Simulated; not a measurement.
# Zr4Ti2H: further runs on a relaxed guess

The task, for Zr4Ti2H: see whether it has a gap, which orbitals make up the states near it and how charge is shared, tighten the relaxation and test it by its phonons.

Program: an electronic-structure code. Level of theory: DFT PBE, scalar-relativistic, plane waves, PAW. These are calculated values, not measurements.

2 further runs of the same task are left out: 1 that didn't finish, 1 set aside as unsound or not needed. Runs told in other sessions of the task aren't counted.

## Step 1: The starting structure

It takes space group P-3m1 (No. 164, trigonal). Conventional cell: a = 3.129 Å, b = 3.129 Å, c = 15.259 Å, α = 90.00°, β = 90.00°, γ = 120.00°. Zr (site symmetry 3m) is surrounded by 3 H at 2.29 Å. Zr (site symmetry 3m) is surrounded by 3 Ti at 3.02 Å and 9 Zr at 3.13 to 3.27 Å. Around Ti (site symmetry 3m) lie 6 Zr at 3.02 to 3.04 Å and 6 Ti at 3.13 Å. H (site symmetry -3m) has 6 Zr at 2.29 Å in its first shell of neighbours.

Structure file:

```xyz
7
Lattice="3.1290 0.0000 0.0000 -1.5645 2.7098 0.0000 0.0000 0.0000 15.2587" Properties=species:S:1:pos:R:3 pbc="T T T"
Zr    0.0000    1.8065    9.0308
Zr    1.5645    0.9033   13.8930
Zr    0.0000    1.8065    1.3657
Zr    1.5645    0.9033    6.2279
Ti    0.0000    0.0000   11.4710
Ti    0.0000    0.0000    3.7877
H     0.0000    0.0000    7.6293
```

The cell was relaxed beforehand at this level, from a generated guess; it needn't be the stable form of this composition. At a tolerance of 0.05 Å it has space group P-3m1 (No. 164); it has 18.48 Å³/atom, an uncorrected energy of -0.02 eV/atom over the elements.

## Step 2: Electronic structure at the relaxed geometry

input.yaml

```yaml
crystal:
  lattice:
    - [3.1289877658, 0.0, 0.0]
    - [-1.5644938829, 2.7097828933, 0.0]
    - [0.0, 0.0, 15.2586851198]
  atoms:
    - { symbol: Zr, position: [0.3333333333, 0.6666666667, 0.591847726] }
    - { symbol: Zr, position: [0.6666666667, 0.3333333333, 0.9104985653] }
    - { symbol: Zr, position: [0.3333333333, 0.6666666667, 0.0895014347] }
    - { symbol: Zr, position: [0.6666666667, 0.3333333333, 0.408152274] }
    - { symbol: Ti, position: [0.0, 0.0, 0.7517682013] }
    - { symbol: Ti, position: [0.0, 0.0, 0.2482317987] }
    - { symbol: H, position: [0.0, 0.0, 0.5] }
basis:
  ecutwfc: 420
kpoints:
  mp_grid: { grid: [12, 12, 4] }
  band_path:
    path:
      - [[0.0, 0.0, 0.0], [0.5, 0.0, 0.0], [0.33333333, 0.33333333, 0.0], [0.0, 0.0, 0.0], [0.0, 0.0, 0.5], [0.5, 0.0, 0.5], [0.33333333, 0.33333333, 0.5], [0.0, 0.0, 0.5]]
      - [[0.5, 0.0, 0.5], [0.5, 0.0, 0.0]]
      - [[0.33333333, 0.33333333, 0.5], [0.33333333, 0.33333333, 0.0]]
    npoints: 14
hamiltonian:
  xc: pbe
scf:
  occupations: { method: gaussian, width: 0.1 }
  n_extra_bands: 17
output:
  forces: true
  stress: true
  eigenvalues: true
  populations: true
  dos: { projected: true, de: 0.02, nscf_kmesh: { grid: [15, 15, 5] } }
  bader: true
```

On the command line:

```
dft run input.yaml --threads 1 --pin off --max-ram 2560MiB --backend cpu --events-out ev --progress --plain --runs-dir out
```

Standard output:

```text
Warning: RAYON_NUM_THREADS=1 ignored (pool sized by the plan → 1); use --threads N
scf.n_extra_bands = 17 over 37 filled bands (N_el = 73.0): the run solves 54 bands
Engine: dft, aarch64-unknown-linux-gnu
Pseudopotentials: kind: paw
Pseudopotential: Zr, paw, valence charge 12, recommended cutoff 420 eV (normal), Zr.paw
Pseudopotential: Ti, paw, valence charge 12, recommended cutoff 420 eV (normal), Ti.paw
Pseudopotential: H, paw, valence charge 1, recommended cutoff 420 eV (normal), H.paw
Functional definition: PBE
  parameter kappa = 0.804
  parameter beta = 0.06672455060314922
  exchange = pbe_x(kappa = kappa, mu = beta*pi^2/3)
  correlation = pbe_c(beta = beta)
Crystal: 7 atoms, lattice volume = 129.377 Å³
Basis set: ecut = 420 eV, 2487 PW (Γ), exchange–correlation on 48×48×216 points (8 copies of the dense FFT grid, shifted against one another)
Bands: 54, of which v1, the nominal top of the filled ones, is band 37 counted from 1 (36 counted from 0)
Symmetry: 12 space group operations
Space group: P-3m1 (ITA 164), of the structure as read, at distance tolerance 5.1e-5 Å
k-points: 69 of 576
Non-local potential: Zr, projectors of the file, l = 0: 3, l = 1: 2, l = 2: 2, l = 3: 2
Non-local potential: Ti, projectors of the file, l = 0: 3, l = 1: 2, l = 2: 3, l = 3: 1
Non-local potential: H, projectors of the file, l = 0: 2, l = 1: 1
PAW form: soft (Blöchl's): semilocal exchange-correlation on the pseudo side does not see the compensation charge
PAW one-centre angular grid: Zr, 590 points (default); XC on 64 Gauss nodes
PAW one-centre angular grid: Ti, 590 points (default); XC on 64 Gauss nodes
PAW one-centre angular grid: H, 110 points (default); XC on 64 Gauss nodes
Initial density: superposition of atomic densities (neutral atoms: chi_scale 0, normalization atom), corrected by the library's trained network
Initial wavefunctions: pseudopotential atomic-orbital guess
Functional: x = pbe(κ = 0.804, μ = 0.2195149727645171), c = pbe(β = 0.06672455060314922)
SCF iter   1: F=—  HF=-21750.729927 eV  |F-HF|=—  |Δ(HF+E_count)|=         —  Δρ=9.22e-3  dr2=3.44e0  ethr=1.77e-3  ⟨swp⟩=4.7  Hψ=13059  notcnv=0  defer=21
preconditioner: auto → Kerker (q_TF=auto, 2.480 Å⁻¹)  [metal: Δε(μ)=0.008 eV  Ē_g=3.971 eV  σ=0.100 eV  W_gap=0.05  n_scr=42 (ndim 8)  ℏωp=16.3 eV  f_vac=0.000  D(μ)=9.17/eV (n_scr^D=94)]
SCF iter   2: F=—  HF=-21750.686041 eV  |F-HF|=—  |Δ(HF+E_count)|=   4.39e-2  Δρ=4.43e-3  dr2=6.55e-1  ethr=1.77e-3  ⟨swp⟩=1.0  Hψ=4347  notcnv=0  defer=22
SCF iter   3: F=—  HF=-21750.676044 eV  |F-HF|=—  |Δ(HF+E_count)|=   1.00e-2  Δρ=8.34e-4  dr2=8.66e-4  ethr=8.97e-4  ⟨swp⟩=1.0  Hψ=3151  notcnv=0  defer=37
SCF iter   4: F=—  HF=-21750.676021 eV  |F-HF|=—  |Δ(HF+E_count)|=   2.29e-5  Δρ=1.67e-4  dr2=1.07e-4  ethr=1.19e-6  ⟨swp⟩=2.1  Hψ=3918  notcnv=0  defer=37
SCF iter   5: F=—  HF=-21750.676015 eV  |F-HF|=—  |Δ(HF+E_count)|=   6.45e-6  Δρ=3.59e-5  dr2=2.22e-6  ethr=1.47e-7  ⟨swp⟩=1.0  Hψ=3154  notcnv=0  defer=37
SCF iter   6: F=—  HF=-21750.675998 eV  |F-HF|=—  |Δ(HF+E_count)|=   1.71e-5  Δρ=7.61e-6  dr2=3.62e-7  ethr=1.37e-10  ⟨swp⟩=8.2  Hψ=16118  notcnv=0
SCF iter   7: F=-21750.675998 eV  HF=-21750.675998 eV  |F-HF|=3.64e-9  |Δ(HF+E_count)|=   1.49e-8  Δρ=1.67e-6  dr2=5.82e-9  ethr=1.37e-10  ⟨swp⟩=3.2  Hψ=9299  notcnv=0
SCF 1 converged in 7 iterations: F = -21750.675998 eV  dr2 = 5.82e-9
NSCF: frozen V_eff on 129 k-points
NSCF: frozen V_eff on 119 k-points
SCF converged after 7 iterations
Free energy (F): -21750.675998 eV
Harris-Foulkes:  -21750.675998 eV  (|F-HF|=3.64e-9)
Internal energy: -21750.629745 eV  (E = F + TS)
E sigma→0 (E₀):  -21750.652872 eV
Entropy (-TS):   -0.046253 eV (-6.608 meV/atom)
Fermi energy:    13.682327 eV
--- Per-component energies (eV) ---
  E_band       = -697.879726
  E_kinetic    = 1890.833774
  E_local      = -4219.020090  (includes V_loc(G=0)·N_el)
  E_nonlocal   = 340.184330
  E_hartree    = 1486.816571
  E_xc         = -850.565700
  E_vxc        = -1019.308380  (∫ρ·V_xc dr)
  E_paw        = -13912.053741  (= ΣΔE_a)
  E_vpaw       = -664.201474  (= ΣTr[D̂ρ^β])
  E_aug_tail   = -0.000737  (compensation charges beyond the density's cutoff)
  E_ewald      = -6486.824153
  E_smearing   = -0.046253  (= −TS)
  E_closure    = -0.000000  (closes the sum)
  Σ components = -21750.675998   (vs F -21750.675998, Δ=0.00e0)
--- Forces (eV/Å), atoms counted from 1 ---
  atom   1  Zr     0.00000000     0.00000000    -0.00024042
  atom   2  Zr    -0.00000000    -0.00000000     0.00064145
  atom   3  Zr    -0.00000000     0.00000000    -0.00064145
  atom   4  Zr     0.00000000    -0.00000000     0.00024042
  atom   5  Ti     0.00000000    -0.00000000    -0.00047670
  atom   6  Ti     0.00000000     0.00000000     0.00047670
  atom   7  H     -0.00000000    -0.00000000     0.00000000
  max |Σ_I F_I| component: 1.16e-18 eV/Å
--- Stress (GPa, compression-positive) ---
        0.002794       0.000000       0.000000
       -0.000000       0.002794      -0.000000
        0.000000      -0.000000      -0.001559
  P = ⅓ Tr σ = 0.0013 GPa (0.013 kbar)
--- Band table (eV; the first three rows and the last of 69) ---
  k-point 0: bands = ["-43.1892", "-43.1892", "-34.8990", "-34.8517", "-34.8420", "-34.7870", "-19.4655", "-19.4651", "-19.2958", "-19.2958", "-19.2958", "-19.2958", "-13.1925", "-13.1065", "-12.7869", "-12.6852", "-12.4714", "-12.4714", "-12.4362", "-12.4362", "-12.4119", "-12.4119", "-12.3681", "-12.3681", "6.1709", "8.3677", "8.8309", "10.1979", "10.2549", "10.8343", "12.4021", "13.6530", "14.0455", "14.3026", "14.3227", "14.3227", "14.4277", "14.4277", "14.4722", "14.5258", "14.5258", "14.5941", "14.5941", "14.6688", "14.8218", "14.8218", "15.0458", "15.0458", "15.8889", "15.8889", "16.1945", "16.1945", "17.1179", "17.1179"]
  k-point 1: bands = ["-43.1892", "-43.1892", "-34.8990", "-34.8517", "-34.8420", "-34.7870", "-19.4654", "-19.4651", "-19.2958", "-19.2958", "-19.2958", "-19.2958", "-13.1920", "-13.1073", "-12.7862", "-12.6856", "-12.4714", "-12.4714", "-12.4362", "-12.4362", "-12.4119", "-12.4119", "-12.3681", "-12.3681", "6.1720", "8.2993", "8.9846", "9.8760", "10.5192", "10.8072", "12.4107", "13.6095", "14.0704", "14.3369", "14.3369", "14.3429", "14.4269", "14.4269", "14.4690", "14.5082", "14.5082", "14.5771", "14.5771", "14.6407", "14.8612", "14.8612", "15.0217", "15.0217", "15.9346", "15.9346", "16.1505", "16.1505", "17.1507", "17.1507"]
  k-point 2: bands = ["-43.1892", "-43.1892", "-34.8990", "-34.8517", "-34.8420", "-34.7870", "-19.4653", "-19.4653", "-19.2958", "-19.2958", "-19.2958", "-19.2958", "-13.1914", "-13.1082", "-12.7854", "-12.6861", "-12.4714", "-12.4714", "-12.4362", "-12.4362", "-12.4119", "-12.4119", "-12.3681", "-12.3681", "6.1732", "8.2490", "9.1717", "9.6450", "10.6937", "10.7274", "12.4197", "13.5710", "14.0887", "14.3615", "14.3615", "14.3979", "14.4062", "14.4062", "14.4615", "14.5194", "14.5194", "14.5426", "14.5426", "14.6035", "14.9212", "14.9212", "14.9754", "14.9754", "16.0420", "16.0420", "16.0447", "16.0447", "17.2088", "17.2088"]
  k-point 68: bands = ["-43.1522", "-43.1522", "-34.7323", "-34.7323", "-34.6734", "-34.6734", "-19.4707", "-19.4707", "-19.4706", "-19.4706", "-19.4205", "-19.4205", "-13.1736", "-13.1279", "-13.1279", "-13.0854", "-13.0678", "-13.0678", "-13.0569", "-12.9737", "-12.7803", "-12.7803", "-12.6985", "-12.6985", "7.9814", "12.1457", "12.1457", "12.2157", "12.2786", "12.2786", "12.3688", "12.6075", "12.6075", "12.6525", "12.6626", "12.6626", "13.6950", "13.6950", "13.7070", "13.7275", "13.8454", "13.8454", "15.3914", "15.8680", "15.8680", "15.9844", "15.9844", "16.0167", "16.8586", "16.8687", "17.8258", "17.8258", "17.9398", "17.9398"]
--- Löwdin populations: 7 sites ---
  site symbol       q [e]
     0     Zr     11.9546
     1     Zr     12.0449
     2     Zr     12.0449
     3     Zr     11.9546
     4     Ti     11.6493
     5     Ti     11.6493
     6      H      1.1709
  spilling = 0.007278 (of n_electrons = 73.000000)
--- Bader charges: 7 sites ---
  site symbol  charge [e]  shift [e] shared [e]
     0     Zr      0.2326     0.0001     0.2326
     1     Zr     -0.1186     0.0000    -0.1191
     2     Zr     -0.1186     0.0000    -0.1191
     3     Zr      0.2326     0.0001     0.2326
     4     Ti      0.2448     0.0000     0.2417
     5     Ti      0.2447     0.0000     0.2417
     6      H     -0.7105     0.0001    -0.7105
  maxima off the nuclei: 2, with 0.0071 electrons
  on the straight line to a nucleus their density falls by 5.6e-6 of itself; PAW files or a low cutoff
  can make one that falls by little (a run on other files and one at a higher cutoff tell): if they did, read the shared
  charge, to which what the maxima have on the atom's side is counted
  estimated error of the sums over rays = 3.6e-4 e
```

It took 3.3 min on 1 thread of Arm Neoverse N1, shared host; peak memory 0.8 GiB.

By site:

| atom | Löwdin electrons | Bader charge (e) | Bader volume (Å³) |
| --- | --- | --- | --- |
| Zr1 | 11.95 | +0.23 | 20.6 |
| Zr2 | 12.04 | -0.12 | 23.3 |
| Zr3 | 12.04 | -0.12 | 23.3 |
| Zr4 | 11.95 | +0.23 | 20.6 |
| Ti5 | 11.65 | +0.24 | 17.7 |
| Ti6 | 11.65 | +0.24 | 17.7 |
| H7 | 1.17 | -0.71 | 6.1 |

The Löwdin counts miss 0.53 of the 73 electrons, which the atomic orbitals do not span, so they are no charges.

bands.tsv at the labelled points (eV, zero at the Fermi level; the bands nearest the Fermi level):

| point | band 33 | band 34 | band 35 | band 36 | band 37 | band 38 | band 39 | band 40 |
| --- | --- | --- | --- | --- | --- | --- | --- | --- |
| Γ | 0.36 | 0.62 | 0.64 | 0.64 | 0.74 | 0.74 | 0.79 | 0.84 |
| M | -1.20 | -0.87 | -0.85 | 0.11 | 0.43 | 0.59 | 0.72 | 0.74 |
| K | -1.16 | -1.06 | -0.91 | -0.91 | -0.12 | -0.12 | -0.07 | 0.13 |
| Γ | 0.36 | 0.62 | 0.64 | 0.64 | 0.74 | 0.74 | 0.79 | 0.84 |
| A | 0.41 | 0.68 | 0.68 | 0.72 | 0.72 | 0.72 | 0.78 | 0.84 |
| L | -1.13 | -1.02 | -0.49 | 0.02 | 0.31 | 0.35 | 0.71 | 0.76 |
| H | -1.07 | -1.03 | -1.02 | -1.02 | 0.01 | 0.01 | 0.03 | 0.04 |
| A | 0.41 | 0.68 | 0.68 | 0.72 | 0.72 | 0.72 | 0.78 | 0.84 |
| L | -1.13 | -1.02 | -0.49 | 0.02 | 0.31 | 0.35 | 0.71 | 0.76 |
| M | -1.20 | -0.87 | -0.85 | 0.11 | 0.43 | 0.59 | 0.72 | 0.74 |
| H | -1.07 | -1.03 | -1.02 | -1.02 | 0.01 | 0.01 | 0.03 | 0.04 |
| K | -1.16 | -1.06 | -0.91 | -0.91 | -0.12 | -0.12 | -0.07 | 0.13 |

Counts of states by energy window (eV from the Fermi level), total and by projection:

```
from  to  total  Zr 5s  Zr 4d  Ti 3d
  -7  -6   1.14   0.22   0.30   0.00
  -6  -5   0.75   0.08   0.28   0.00
  -5  -4   0.56   0.24   0.02   0.00
  -4  -3   1.41   0.48   0.29   0.06
  -3  -2   4.86   0.91   2.61   0.65
  -2  -1   7.83   0.46   4.68   2.21
  -1   0   8.17   0.26   4.60   2.70
   0   1  10.08   0.45   4.70   4.13
   1   2   7.46   0.18   3.67   3.25
   2   3   8.00   0.13   4.29   3.23
```

The solved bands begin to run out at 3.3 eV, so nothing above is shown.

A further 48 or so states lie below the table's range.

## Step 3: Changed: mp_grid.grid [15, 15, 5], occupations.method tetrahedron, dr2_threshold 1.0e-06, width left out

input.yaml

```yaml
crystal:
  lattice:
    - [3.1289877658, 0.0, 0.0]
    - [-1.5644938829, 2.7097828933, 0.0]
    - [0.0, 0.0, 15.2586851198]
  atoms:
    - { symbol: Zr, position: [0.3333333333, 0.6666666667, 0.591847726] }
    - { symbol: Zr, position: [0.6666666667, 0.3333333333, 0.9104985653] }
    - { symbol: Zr, position: [0.3333333333, 0.6666666667, 0.0895014347] }
    - { symbol: Zr, position: [0.6666666667, 0.3333333333, 0.408152274] }
    - { symbol: Ti, position: [0.0, 0.0, 0.7517682013] }
    - { symbol: Ti, position: [0.0, 0.0, 0.2482317987] }
    - { symbol: H, position: [0.0, 0.0, 0.5] }
basis:
  ecutwfc: 420
kpoints:
  mp_grid: { grid: [15, 15, 5] }
hamiltonian:
  xc: pbe
scf:
  occupations: { method: tetrahedron }
  convergence: { dr2_threshold: 1.0e-06 }
output:
  forces: true
  eigenvalues: true
  stress: true
```

On the command line:

```
dft run input.yaml --threads 1 --pin off --max-ram 2560MiB --backend cpu --events-out ev --progress --plain --runs-dir out
```

Standard output, cut to the lines that bear on the results:

```text
Warning: output.forces, output.stress, relax.cell or npt_langevin: where a Kohn–Sham band that disperses or a degenerate level is filled in part under the method tetrahedron, the forces or the stress that this run publishes need not agree with its energy (scf.occupations.method in the [...]
Warning: scf.convergence.dr2_threshold = 1e-6 eV is looser than this run's default, which is 1e-7 eV or tighter. The error in the forces grows as the threshold's square root, so leave the key out unless less accurate forces are enough
Warning: output.stress: scf.convergence.dr2_threshold = 1e-6 eV is looser than the 7e-10 eV advised for a printed stress (1e-10 eV for each atom of the cell: 7). What an SCF threshold leaves in a stress goes as its square root, and in the free energy as the threshold itself, and one [...]
Warning: RAYON_NUM_THREADS=1 ignored (pool sized by the plan → 1); use --threads N
[...]
Free energy (F): -21750.647013 eV
[...]
E sigma→0 (E₀):  -21750.647013 eV
Entropy (-TS):   -0.000055 eV (-0.008 meV/atom)
Fermi energy:    13.677755 eV
[...]
--- Forces (eV/Å), atoms counted from 1 ---
  atom   1  Zr     0.00000000     0.00000000     0.01453334
  atom   2  Zr     0.00000000    -0.00000000     0.00961135
  atom   3  Zr    -0.00000000     0.00000000    -0.00961135
  atom   4  Zr     0.00000000    -0.00000000    -0.01453334
  atom   5  Ti     0.00000000    -0.00000000    -0.02671816
  atom   6  Ti     0.00000000     0.00000000     0.02671816
  atom   7  H     -0.00000000    -0.00000000     0.00000000
[...]
--- Stress (GPa, compression-positive) ---
        0.027528       0.000000       0.000000
        0.000000       0.027528      -0.000000
        0.000000      -0.000000      -0.096310
  P = ⅓ Tr σ = -0.0138 GPa (-0.138 kbar)
--- Band table (eV; the first three rows and the last of 119) ---
[...]
```

It took 82 s on 1 thread of Arm Neoverse N1, shared host; peak memory 0.71 GiB.

| run | ending | energy change | pressure (GPa) | gap (eV) | force (eV/Å) | cycles | time |
| --- | --- | --- | --- | --- | --- | --- | --- |
| step 2 | converged | 0 | 0.0 | 0.00 | 0.00 | 7 | 3.3 min |
| variant | converged | +0.8 meV/atom (σ→0) | 0.0 | 0.00 | 0.03 | 8 | 82 s |

Changing the k-point mesh, smearing and convergence setting moves the energy by +0.8 meV/atom (σ→0 values), and the largest force goes from 0.00 to 0.03 eV/Å. More than one kind of setting changed, and this run alone doesn't tell their shares apart.

(Continued in part 2 of 3.)
